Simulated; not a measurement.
**Be7Hg: a trial structure relaxed**

The task: take a trial cell of Be7Hg to zero force and stress.

Program: an electronic-structure code. Level of theory: DFT PBE, scalar-relativistic, plane waves, PAW. These are calculated values, not measurements.

1 further run of the same task is left out (it didn't finish).

## Step 1: The starting structure

Symmetry: Fm-3m, No. 225, cubic system. The conventional cell has a = 6.640 Å, b = 6.640 Å, c = 6.640 Å, α = 90.00°, β = 90.00°, γ = 90.00°. Around Be (site symmetry m-3m) lie 12 Be at 2.35 Å. Be (site symmetry mmm) has 10 Be at 2.35 Å and 2 Hg at 2.35 Å as nearest neighbours. Hg (site symmetry m-3m) is surrounded by 12 Be at 2.35 Å.

As a file:

```xyz
8
Lattice="0.0000 3.3201 3.3201 3.3201 0.0000 3.3201 3.3201 3.3201 0.0000" Properties=species:S:1:pos:R:3 pbc="T T T"
Be    3.3201    3.3201    3.3201
Be    0.0000    1.6601    1.6601
Be    1.6601    3.3201    1.6601
Be    3.3201    1.6601    1.6601
Be    1.6601    0.0000    1.6601
Be    1.6601    1.6601    3.3201
Be    1.6601    1.6601    0.0000
Hg    0.0000    0.0000    0.0000
```

Recipe of the guess: species swapped into a database cell of CuPt7 (Fm-3m, No. 225), with Hg on the Cu sites and Be on the Pt sites. The dimensions are guesses.

## Step 2: A first look at the guess

File input.yaml:

```yaml
crystal:
  lattice:
    - [0.0, 3.32014765, 3.32014765]
    - [3.32014765, 0.0, 3.32014765]
    - [3.32014765, 3.32014765, 0.0]
  atoms:
    - { symbol: Be, position: [0.5, 0.5, 0.5] }
    - { symbol: Be, position: [0.5, 0.0, 0.0] }
    - { symbol: Be, position: [0.5, 0.0, 0.5] }
    - { symbol: Be, position: [0.0, 0.5, 0.5] }
    - { symbol: Be, position: [0.0, 0.5, 0.0] }
    - { symbol: Be, position: [0.5, 0.5, 0.0] }
    - { symbol: Be, position: [0.0, 0.0, 0.5] }
    - { symbol: Hg, position: [0.0, 0.0, 0.0] }
basis:
  ecutwfc: 420
kpoints:
  mp_grid: { grid: [4, 4, 4] }
hamiltonian:
  xc: pbe
scf:
  occupations: { method: gaussian, width: 0.1 }
  lower_state_search: "off"
output:
  forces: true
  stress: true
  eigenvalues: true
```

Started as:

```sh
dft run input.yaml --threads 1 --pin off --max-ram 2048MiB --backend cpu --events-out ev --progress --plain --runs-dir out
```

Output, shortened:

```text
[...]
SCF converged after 6 iterations
Free energy (F): -14459.684733 eV
[...]
E sigma→0 (E₀):  -14459.677861 eV
Entropy (-TS):   -0.013745 eV (-1.718 meV/atom)
Fermi energy:    11.984129 eV
[...]
--- Forces (eV/Å), atoms counted from 1 ---
  atom   1  Be     0.00000000     0.00000000     0.00000000
  atom   2  Be     0.00000000    -0.00000000     0.00000000
  atom   3  Be     0.00000000    -0.00000000    -0.00000000
  atom   4  Be     0.00000000    -0.00000000     0.00000000
  atom   5  Be     0.00000000    -0.00000000     0.00000000
  atom   6  Be     0.00000000    -0.00000000    -0.00000000
  atom   7  Be    -0.00000000     0.00000000    -0.00000000
  atom   8  Hg    -0.00000000    -0.00000000    -0.00000000
[...]
--- Stress (GPa, compression-positive) ---
       12.907839      -0.000000      -0.000000
        0.000000      12.907839       0.000000
       -0.000000       0.000000      12.907839
  P = ⅓ Tr σ = 12.9078 GPa (129.078 kbar)
--- Band table (eV; the first three rows and the last of 8) ---
  k-point 0: bands = ["-105.7421", "-54.1691", "-54.1691", "-54.1691", "-0.2809", "1.7951", "1.7951", "1.7951", "2.1100", "2.1100", "7.0792", "7.1316", "7.1316", "7.1316", "9.4997", "9.4997", "9.4997", "10.4938", "12.9003", "12.9003", "12.9003", "15.0973", "16.8639", "16.8639"]
[...]
```

Run time: 0.66 s. Hardware: 1 thread of Intel Xeon 6975P-C (Granite Rapids), shared host; peak memory 0.38 GiB.

From the probe: pressure 12.9 GPa, largest force 0.00 eV/Å, gap on this mesh none (metal). A cheap, loose relaxation comes first.

## Step 3: Rough relaxation on the coarse mesh

input.yaml: that of step 2 with these lines changed.

```diff
@@ -27 +27,6 @@
   eigenvalues: true
+relax:
+  adjacent_minimum: "off"
+  f_tol: 0.04
+  max_steps: 70
+  cell: { stress_tol: 0.4 }
```

Started as:

```sh
dft run input.yaml --threads 1 --pin off --max-ram 2048MiB --backend cpu --events-out ev --progress --plain --runs-dir out
```

Output:

```text
Warning: RAYON_NUM_THREADS=1 ignored (pool sized by the plan → 1); use --threads N
Engine: dft, x86_64-unknown-linux-gnu
Pseudopotentials: kind: paw
Pseudopotential: Be, paw, valence charge 2, recommended cutoff 420 eV (normal), Be.paw
Pseudopotential: Hg, paw, valence charge 20, recommended cutoff 420 eV (normal), Hg.paw
Functional definition: PBE
  parameter kappa = 0.804
  parameter beta = 0.06672455060314922
  exchange = pbe_x(kappa = kappa, mu = beta*pi^2/3)
  correlation = pbe_c(beta = beta)
Crystal: 8 atoms, lattice volume = 73.199 Å³
Basis set: ecut = 420 eV, 1459 PW (Γ), exchange–correlation on 64×64×64 points (8 copies of the dense FFT grid, shifted against one another)
Bands: 25, of which v1, the nominal top of the filled ones, is band 17 counted from 1 (16 counted from 0)
Symmetry: 48 space group operations
Space group: Fm-3m (ITA 225), of the structure as read, at distance tolerance 4.2e-5 Å
k-points: 8 of 64
Non-local potential: Be, projectors of the file, l = 0: 2, l = 1: 2, l = 2: 1
Non-local potential: Hg, projectors of the file, l = 0: 3, l = 1: 2, l = 2: 2, l = 3: 1
PAW form: soft (Blöchl's): semilocal exchange-correlation on the pseudo side does not see the compensation charge
PAW one-centre angular grid: Be, 110 points (default); XC on 64 Gauss nodes
PAW one-centre angular grid: Hg, 590 points (default); XC on 64 Gauss nodes
Initial density: superposition of atomic densities (neutral atoms: chi_scale 0, normalization atom), corrected by the library's trained network
Initial wavefunctions: pseudopotential atomic-orbital guess
Functional: x = pbe(κ = 0.804, μ = 0.2195149727645171), c = pbe(β = 0.06672455060314922)
SCF iter   1: F=—  HF=-14459.685929 eV  |F-HF|=—  |Δ(HF+E_count)|=         —  Δρ=2.35e-3  dr2=4.48e-3  ethr=1.77e-3  ⟨swp⟩=7.4  Hψ=1045  notcnv=0  defer=1
preconditioner: auto → none  [insulator: Δε(μ)=0.346 eV  Ē_g=10.998 eV  σ=0.100 eV  W_gap=0.68  n_scr=14 (ndim 8)  ℏωp=22.1 eV  f_vac=0.000  D(μ)=2.77/eV (n_scr^D=14)  ε∞_Penn≈5.0]
SCF iter   2: F=—  HF=-14459.684799 eV  |F-HF|=—  |Δ(HF+E_count)|=   1.13e-3  Δρ=1.08e-3  dr2=6.79e-4  ethr=1.32e-5  ⟨swp⟩=2.4  Hψ=363  notcnv=0  defer=1
SCF iter   3: F=—  HF=-14459.684635 eV  |F-HF|=—  |Δ(HF+E_count)|=   1.64e-4  Δρ=6.53e-4  dr2=3.26e-4  ethr=2.00e-6  ⟨swp⟩=2.1  Hψ=294  notcnv=0  defer=1
SCF iter   4: F=—  HF=-14459.684546 eV  |F-HF|=—  |Δ(HF+E_count)|=   8.88e-5  Δρ=1.01e-4  dr2=3.03e-6  ethr=9.58e-7  ⟨swp⟩=2.1  Hψ=276  notcnv=0  defer=1
SCF iter   5: F=—  HF=-14459.684733 eV  |F-HF|=—  |Δ(HF+E_count)|=   1.87e-4  Δρ=1.49e-5  dr2=1.17e-7  ethr=8.91e-9  ⟨swp⟩=2.1  Hψ=261  notcnv=0  defer=1
SCF iter   6: F=-14459.684733 eV  HF=-14459.684733 eV  |F-HF|=7.17e-10  |Δ(HF+E_count)|=   6.52e-9  Δρ=2.77e-6  dr2=3.47e-9  ethr=2.94e-10  ⟨swp⟩=8.2  Hψ=814  notcnv=0
SCF 1 converged in 6 iterations: F = -14459.684733 eV  dr2 = 3.47e-9
relax step   1: F+E_penalty+E_count = -14459.68473310 eV  Δ(F+E_penalty+E_count) = +0.000e0 eV  max|allowed force component| = 2.295e-30 eV/Å  Δτ_max = 0.0000 Å  P = +12.908 GPa  Ω = 73.199 Å³  (6 SCF iters, dr2 threshold 1.00e-7 eV, accepted)
Crystal: 8 atoms, lattice volume = 78.887 Å³
Basis set: ecut = 420 eV, 1471 PW (Γ), exchange–correlation on 64×64×64 points (8 copies of the dense FFT grid, shifted against one another)
Initial density: handed on by an earlier stage of this run
Initial wavefunctions: those handed on with the density
iter 1 solved again at ethr=5.63e-4 eV; its pass at ethr=3.10e-3 eV (dr2=1.91e-1 eV) is discarded
SCF iter   1: F=—  HF=-14460.001645 eV  |F-HF|=—  |Δ(HF+E_count)|=         —  Δρ=1.03e-2  dr2=1.97e-1  ethr=5.63e-4  ⟨swp⟩=1.0  Hψ=1113  notcnv=0
preconditioner: auto → none  [insulator: Δε(μ)=0.144 eV  Ē_g=10.668 eV  σ=0.100 eV  W_gap=0.57  n_scr=14 (ndim 8)  ℏωp=21.3 eV  f_vac=0.000  D(μ)=2.15/eV (n_scr^D=14)  ε∞_Penn≈5.0]
SCF iter   2: F=—  HF=-14459.954979 eV  |F-HF|=—  |Δ(HF+E_count)|=   4.67e-2  Δρ=8.18e-3  dr2=6.20e-2  ethr=5.63e-4  ⟨swp⟩=2.0  Hψ=366  notcnv=0
SCF iter   3: F=—  HF=-14459.937380 eV  |F-HF|=—  |Δ(HF+E_count)|=   1.76e-2  Δρ=1.45e-3  dr2=1.05e-3  ethr=1.82e-4  ⟨swp⟩=2.0  Hψ=364  notcnv=0  defer=4
SCF iter   4: F=—  HF=-14459.936785 eV  |F-HF|=—  |Δ(HF+E_count)|=   5.95e-4  Δρ=2.63e-4  dr2=3.64e-5  ethr=3.08e-6  ⟨swp⟩=2.4  Hψ=318  notcnv=0  defer=4
SCF iter   5: F=—  HF=-14459.936900 eV  |F-HF|=—  |Δ(HF+E_count)|=   1.15e-4  Δρ=3.49e-5  dr2=1.16e-6  ethr=1.07e-7  ⟨swp⟩=2.2  Hψ=304  notcnv=0  defer=4
SCF iter   6: F=-14459.936900 eV  HF=-14459.936900 eV  |F-HF|=4.42e-8  |Δ(HF+E_count)|=   3.87e-7  Δρ=8.33e-6  dr2=5.04e-8  ethr=2.35e-9  ⟨swp⟩=7.0  Hψ=873  notcnv=0
SCF 2 converged in 6 iterations: F = -14459.936900 eV  dr2 = 5.04e-8
relax step   2: F+E_penalty+E_count = -14459.93689971 eV  Δ(F+E_penalty+E_count) = -2.522e-1 eV  max|allowed force component| = 5.946e-30 eV/Å  Δτ_max = 0.0000 Å  P = +2.022 GPa  Ω = 78.887 Å³  energy of the carried Pulay correction = -1.780e-3 eV  (6 SCF iters, dr2 threshold 8.00e-7 eV, accepted)
Crystal: 8 atoms, lattice volume = 80.043 Å³
iter 1 solved again at ethr=2.00e-5 eV; its pass at ethr=3.10e-3 eV (dr2=6.80e-3 eV) is discarded
SCF iter   1: F=—  HF=-14459.946841 eV  |F-HF|=—  |Δ(HF+E_count)|=         —  Δρ=1.94e-3  dr2=7.00e-3  ethr=2.00e-5  ⟨swp⟩=1.2  Hψ=1084  notcnv=0
preconditioner: auto → Kerker (q_TF=auto, 2.365 Å⁻¹)  [metal: Δε(μ)=0.112 eV  Ē_g=10.399 eV  σ=0.100 eV  W_gap=0.49  n_scr=14 (ndim 8)  ℏωp=21.2 eV  f_vac=0.000  D(μ)=2.64/eV (n_scr^D=14)]
SCF iter   2: F=—  HF=-14459.945089 eV  |F-HF|=—  |Δ(HF+E_count)|=   1.75e-3  Δρ=8.52e-4  dr2=1.47e-3  ethr=2.00e-5  ⟨swp⟩=1.8  Hψ=266  notcnv=0
SCF iter   3: F=—  HF=-14459.944619 eV  |F-HF|=—  |Δ(HF+E_count)|=   4.70e-4  Δρ=3.03e-4  dr2=1.26e-4  ethr=4.34e-6  ⟨swp⟩=2.6  Hψ=279  notcnv=0
SCF iter   4: F=—  HF=-14459.944674 eV  |F-HF|=—  |Δ(HF+E_count)|=   5.55e-5  Δρ=4.08e-5  dr2=1.54e-6  ethr=3.70e-7  ⟨swp⟩=2.2  Hψ=289  notcnv=0
SCF iter   5: F=-14459.944673 eV  HF=-14459.944673 eV  |F-HF|=5.22e-8  |Δ(HF+E_count)|=   6.09e-7  Δρ=1.04e-5  dr2=8.57e-8  ethr=2.35e-9  ⟨swp⟩=5.4  Hψ=816  notcnv=0
SCF 3 converged in 5 iterations: F = -14459.944673 eV  dr2 = 8.57e-8
relax step   3: F+E_penalty+E_count = -14459.94467334 eV  Δ(F+E_penalty+E_count) = -7.774e-3 eV  max|allowed force component| = 4.680e-30 eV/Å  Δτ_max = 0.0000 Å  P = +0.253 GPa  Ω = 80.043 Å³  energy of the carried Pulay correction = -2.126e-3 eV  (5 SCF iters, dr2 threshold 8.00e-7 eV, accepted)
Basis set: ecut = 420 eV, 1471 PW (Γ), exchange–correlation on 72×72×72 points (8 copies of the dense FFT grid, shifted against one another)
Initial wavefunctions: pseudopotential atomic-orbital guess (no wavefunctions were taken with the density)
iter 1 solved again at ethr=1.47e-8 eV; its pass at ethr=3.10e-3 eV (dr2=4.99e-6 eV) is discarded
SCF iter   1: F=—  HF=-14459.947305 eV  |F-HF|=—  |Δ(HF+E_count)|=         —  Δρ=2.44e-4  dr2=2.88e-6  ethr=1.47e-8  ⟨swp⟩=3.0  Hψ=1524  notcnv=0
preconditioner: auto → Kerker (q_TF=auto, 2.365 Å⁻¹)  [metal: Δε(μ)=0.103 eV  Ē_g=10.361 eV  σ=0.100 eV  W_gap=0.46  n_scr=14 (ndim 8)  ℏωp=21.2 eV  f_vac=0.000  D(μ)=2.69/eV (n_scr^D=14)]
SCF iter   2: F=—  HF=-14459.947271 eV  |F-HF|=—  |Δ(HF+E_count)|=   3.36e-5  Δρ=1.25e-4  dr2=7.72e-7  ethr=8.48e-9  ⟨swp⟩=1.0  Hψ=200  notcnv=0
SCF iter   3: F=—  HF=-14459.947287 eV  |F-HF|=—  |Δ(HF+E_count)|=   1.60e-5  Δρ=7.18e-6  dr2=1.07e-8  ethr=2.27e-9  ⟨swp⟩=2.2  Hψ=337  notcnv=0
SCF iter   4: F=-14459.947287 eV  HF=-14459.947287 eV  |F-HF|=1.59e-9  |Δ(HF+E_count)|=   2.21e-8  Δρ=1.62e-6  dr2=1.20e-9  ethr=1.51e-11  ⟨swp⟩=5.2  Hψ=628  notcnv=0
SCF 4 converged in 4 iterations: F = -14459.947287 eV  dr2 = 1.20e-9
relax step   4: F+E_penalty+E_count = -14459.94728707 eV  Δ(F+E_penalty+E_count) = -2.614e-3 eV  max|allowed force component| = 7.170e-30 eV/Å  Δτ_max = 0.0000 Å  P = +0.278 GPa  Ω = 80.043 Å³  stress off target by 2.78e-1 GPa  SCF on the basis re-selected at this cell (its energy is not comparable with the rows above)  (4 SCF iters)
basis re-selected at this cell: Δ(F+E_penalty+E_count) = -2.614e-3 eV, ΔP = +0.025 GPa vs the last step (what re-selecting the basis moved, of the pressure what is left beyond the Pulay correction that the steps carried, after the strain that the cell walked since its last selection, with what the two solves' SCF thresholds leave and, on support functions, any second-order correction that the steps lacked; it is no measure of the basis error at this ecutwfc). The dense FFT grid was sized anew with the basis: this SCF ran on 36×36×36 points, the steps before it on 32×32×32, so part of this shift can come from that change (see relax.cell in the input reference). This SCF's stress stands 2.78e-1 GPa from its target on what of the cell is left free (relax.cell.stress_tol is 4.00e-1 GPa) and its largest allowed force component is 7.17e-30 eV/Å (relax.f_tol is 4.00e-2 eV/Å): within both
SCF converged after 4 iterations
Free energy (F): -14459.947287 eV
Harris-Foulkes:  -14459.947287 eV  (|F-HF|=1.59e-9)
Internal energy: -14459.933815 eV  (E = F + TS)
E sigma→0 (E₀):  -14459.940551 eV
Entropy (-TS):   -0.013472 eV (-1.684 meV/atom)
Fermi energy:    10.639206 eV
--- Per-component energies (eV) ---
  E_band       = -437.410691
  E_kinetic    = 744.542828
  E_local      = -3609.834565  (includes V_loc(G=0)·N_el)
  E_nonlocal   = 95.107198
  E_hartree    = 1592.477337
  E_xc         = -358.464027
  E_vxc        = -407.868141  (∫ρ·V_xc dr)
  E_paw        = -10356.726666  (= ΣΔE_a)
  E_vpaw       = -444.312936  (= ΣTr[D̂ρ^β])
  E_aug_tail   = 0.000897  (compensation charges beyond the density's cutoff)
  E_ewald      = -2567.036818
  E_smearing   = -0.013472  (= −TS)
  E_closure    = 0.000000  (closes the sum)
  Σ components = -14459.947287   (vs F -14459.947287, Δ=0.00e0)
--- Forces (eV/Å), atoms counted from 1 ---
  atom   1  Be     0.00000000    -0.00000000    -0.00000000
  atom   2  Be     0.00000000    -0.00000000     0.00000000
  atom   3  Be     0.00000000    -0.00000000    -0.00000000
  atom   4  Be     0.00000000     0.00000000    -0.00000000
  atom   5  Be     0.00000000    -0.00000000     0.00000000
  atom   6  Be     0.00000000    -0.00000000    -0.00000000
  atom   7  Be     0.00000000     0.00000000    -0.00000000
  atom   8  Hg     0.00000000    -0.00000000    -0.00000000
  max |Σ_I F_I| component: 1.63e-29 eV/Å
--- Stress (GPa, compression-positive) ---
        0.278270      -0.000000      -0.000000
       -0.000000       0.278270      -0.000000
       -0.000000      -0.000000       0.278270
  P = ⅓ Tr σ = 0.2783 GPa (2.783 kbar)
--- Band table (eV; the first three rows and the last of 8) ---
  k-point 0: bands = ["-106.5940", "-55.0084", "-55.0084", "-55.0084", "-0.8512", "1.0606", "1.0606", "1.0606", "1.3460", "1.3460", "6.2748", "6.3027", "6.3027", "6.3027", "8.5142", "8.5142", "8.5142", "9.1164", "11.3559", "11.3559", "11.3559", "13.6010", "15.1312", "15.1312", "17.7630"]
  k-point 1: bands = ["-106.5940", "-55.0084", "-55.0084", "-55.0084", "-0.3763", "0.9313", "1.0574", "1.0574", "1.2657", "1.2657", "4.0572", "6.5745", "6.5745", "6.5893", "7.8142", "8.1730", "8.1730", "10.6311", "11.8417", "11.8417", "13.8451", "15.3412", "15.6196", "15.6196", "16.9796"]
  k-point 2: bands = ["-106.5940", "-55.0084", "-55.0084", "-55.0083", "0.3432", "1.0454", "1.0454", "1.1829", "1.2000", "1.2000", "1.9869", "6.8971", "6.8971", "6.9287", "7.2895", "7.8187", "7.8187", "12.7185", "12.7185", "12.7270", "13.6017", "14.4573", "14.4573", "18.4371", "18.4371"]
  k-point 7: bands = ["-106.5940", "-55.0084", "-55.0083", "-55.0083", "0.8451", "0.8451", "0.8987", "1.0592", "1.1454", "1.4606", "3.5072", "3.5072", "3.9706", "8.6521", "8.7367", "8.9060", "8.9060", "12.2801", "13.0864", "13.0864", "13.6828", "16.4360", "16.4360", "16.7973", "16.8953"]
--- Relaxed structure (3 steps of the walk, 3 accepted, 1 SCFs on fresh bases) ---
  F+E_penalty+E_count = -14459.94728707 eV   max|allowed force component| = 7.170e-30 eV/Å   (the final SCF, on the basis selected at the relaxed cell)
  cell:  # Å, volume = 80.0429 Å³
    - [-1.146458707401508e-34, 3.4205631952254403, 3.4205631952254403]
    - [3.4205631952254403, -2.165533113980625e-34, 3.4205631952254403]
    - [3.4205631952254403, 3.4205631952254403, 2.038148813158236e-34]
  atoms:
    - { symbol: Be, position: [0.49999999999999994, 0.49999999999999994, 0.49999999999999994] }
    - { symbol: Be, position: [0.49999999999999994, 0.0, 0.0] }
    - { symbol: Be, position: [0.49999999999999994, 0.0, 0.4999999999999999] }
    - { symbol: Be, position: [0.0, 0.49999999999999994, 0.4999999999999999] }
    - { symbol: Be, position: [0.0, 0.49999999999999994, 0.0] }
    - { symbol: Be, position: [0.49999999999999994, 0.49999999999999994, 0.0] }
    - { symbol: Be, position: [1.4424230466865177e-35, 1.4424230466865177e-35, 0.49999999999999994] }
    - { symbol: Hg, position: [2.389593488456374e-35, -2.3178395946899678e-35, -2.3008452514295976e-35] }
```

It took 2.7 s on 1 thread of Intel Xeon 6975P-C (Granite Rapids), shared host; peak memory 0.41 GiB.

The steps of the relaxation:

```
step  E - E(step 1) (eV/cell)  largest force component (eV/Å)  pressure (GPa)  volume (Å³)
   1                   0.0000                          0.0000           12.91        73.20
   2                  -0.2522                          0.0000            2.02        78.89
   3                  -0.2599                          0.0000            0.25        80.04
   4                  -0.2626                          0.0000            0.28        80.04
```

Step 1 is the start. Step 4 repeats the geometry before it on a plane-wave basis chosen anew for that cell, so its energy need not be comparable with the rows above.

Lengths and angles in the start's conventional setting:

|  | before | after | change |
| --- | --- | --- | --- |
| a (Å) | 6.640 | 6.841 | +3.0 % |
| b (Å) | 6.640 | 6.841 | +3.0 % |
| c (Å) | 6.640 | 6.841 | +3.0 % |
| volume (Å³/atom) | 9.15 | 10.01 | +9.4 % |
| shortest distance (Å) | 2.348 | 2.419 | +3.0 % |
| space group (0.01 Å) | Fm-3m | Fm-3m | same |

Forces and stress were held to the start's 48 operations: a distortion of lower symmetry was not tested.

## Step 4: Full relaxation

The end of the coarse run is made exact in the group found at a tolerance of 0.06 Å and reduced to its primitive cell.

input.yaml: that of step 3 with these lines changed.

```diff
@@ -2,5 +2,5 @@
   lattice:
-    - [0.0, 3.32014765, 3.32014765]
-    - [3.32014765, 0.0, 3.32014765]
-    - [3.32014765, 3.32014765, 0.0]
+    - [0.0, 3.4205631952, 3.4205631952]
+    - [3.4205631952, 0.0, 3.4205631952]
+    - [3.4205631952, 3.4205631952, 0.0]
   atoms:
@@ -17,3 +17,3 @@
 kpoints:
-  mp_grid: { grid: [4, 4, 4] }
+  mp_grid: { grid: [10, 10, 10] }
 hamiltonian:
@@ -22,3 +22,2 @@
   occupations: { method: gaussian, width: 0.1 }
-  lower_state_search: "off"
 output:
@@ -29,4 +28,4 @@
   adjacent_minimum: "off"
-  f_tol: 0.04
-  max_steps: 70
-  cell: { stress_tol: 0.4 }
+  f_tol: 0.01
+  max_steps: 80
+  cell: { stress_tol: 0.05 }
```

Started as:

```sh
dft run input.yaml --threads 1 --pin off --max-ram 2048MiB --backend cpu --events-out ev --progress --plain --runs-dir out
```

Output, shortened:

```text
Warning: RAYON_NUM_THREADS=1 ignored (pool sized by the plan → 1); use --threads N
[...]
[... 4 set-up lines as earlier in the session ...]
[...]
Crystal: 8 atoms, lattice volume = 80.043 Å³
Basis set: ecut = 420 eV, 1471 PW (Γ), exchange–correlation on 72×72×72 points (8 copies of the dense FFT grid, shifted against one another)
Bands: 25, of which v1, the nominal top of the filled ones, is band 17 counted from 1 (16 counted from 0)
[... 1 set-up line as earlier in the session ...]
Space group: Fm-3m (ITA 225), of the structure as read, at distance tolerance 4.3e-5 Å
k-points: 47 of 1000
[...]
SCF iter   1: F=—  HF=-14459.825605 eV  |F-HF|=—  |Δ(HF+E_count)|=         —  Δρ=2.28e-3  dr2=5.20e-3  ethr=1.77e-3  ⟨swp⟩=7.5  Hψ=6078  notcnv=0  defer=6
[...]
  F+E_penalty+E_count = -14459.82528735 eV   max|allowed force component| = 3.632e-30 eV/Å   (the final SCF, on the basis selected at the relaxed cell)
  cell:  # Å, volume = 80.4652 Å³
    - [1.0190744065791179e-34, 3.4265686333179928, 3.4265686333179928]
    - [3.4265686333179928, -2.0381488131582358e-34, 3.4265686333179928]
    - [3.4265686333179928, 3.4265686333179928, -1.528611609868677e-34]
  atoms:
    - { symbol: Be, position: [0.49999999999999994, 0.49999999999999994, 0.49999999999999994] }
    - { symbol: Be, position: [0.49999999999999994, 0.0, 0.0] }
    - { symbol: Be, position: [0.49999999999999994, 0.0, 0.4999999999999999] }
    - { symbol: Be, position: [0.0, 0.49999999999999994, 0.4999999999999999] }
    - { symbol: Be, position: [0.0, 0.49999999999999994, 0.0] }
    - { symbol: Be, position: [0.49999999999999994, 0.49999999999999994, 0.0] }
    - { symbol: Be, position: [-1.1143476982993428e-35, -1.1143476982993428e-35, 0.49999999999999994] }
    - { symbol: Hg, position: [-2.6730647470500578e-36, 2.6364081917016102e-36, 3.182819969864403e-36] }
```

Wall time 9.6 s (1 thread of Intel Xeon 6975P-C (Granite Rapids), shared host); peak memory 0.47 GiB.

The steps of the relaxation:

```csv
step,energy from step 1 (eV/cell),largest force component (eV/Å),pressure (GPa),volume (Å³)
1,0.0000,0.0000,0.64,80.04
2,-0.0007,0.0000,0.02,80.47
3,-0.0009,0.0000,0.03,80.47
```

Step 1 is the start. Step 3 repeats the geometry before it on a plane-wave basis chosen anew for that cell, so its energy need not be comparable with the rows above.

Lengths and angles in the start's conventional setting:

|  | before | after | change |
| --- | --- | --- | --- |
| a (Å) | 6.841 | 6.853 | +0.2 % |
| b (Å) | 6.841 | 6.853 | +0.2 % |
| c (Å) | 6.841 | 6.853 | +0.2 % |
| volume (Å³/atom) | 10.01 | 10.06 | +0.5 % |
| shortest distance (Å) | 2.419 | 2.423 | +0.2 % |
| space group (0.01 Å) | Fm-3m | Fm-3m | same |

The run keeps the 48 symmetry operations of the start, so it could not have lowered the symmetry.

## Step 5: Outcome

```
                              quantity                                                                      value
symmetry at the end (tolerance 0.05 Å)                                                space group Fm-3m (No. 225)
                     conventional cell  a = 6.853 Å, b = 6.853 Å, c = 6.853 Å, α = 90.00°, β = 90.00°, γ = 90.00°
                                volume                                                              10.06 Å³/atom
              energy over the elements                                                              +0.37 eV/atom
                       gap on the mesh                                                               none (metal)
```

**Reading.** The space group Fm-3m (No. 225) is kept, and the volume per atom grows by 9.9 % from the first guess. With a positive formation energy it can't be a ground state. No finished test with a distortion of lower symmetry is shown, so the end may be a saddle point. The runs treat Hg without spin-orbit coupling.
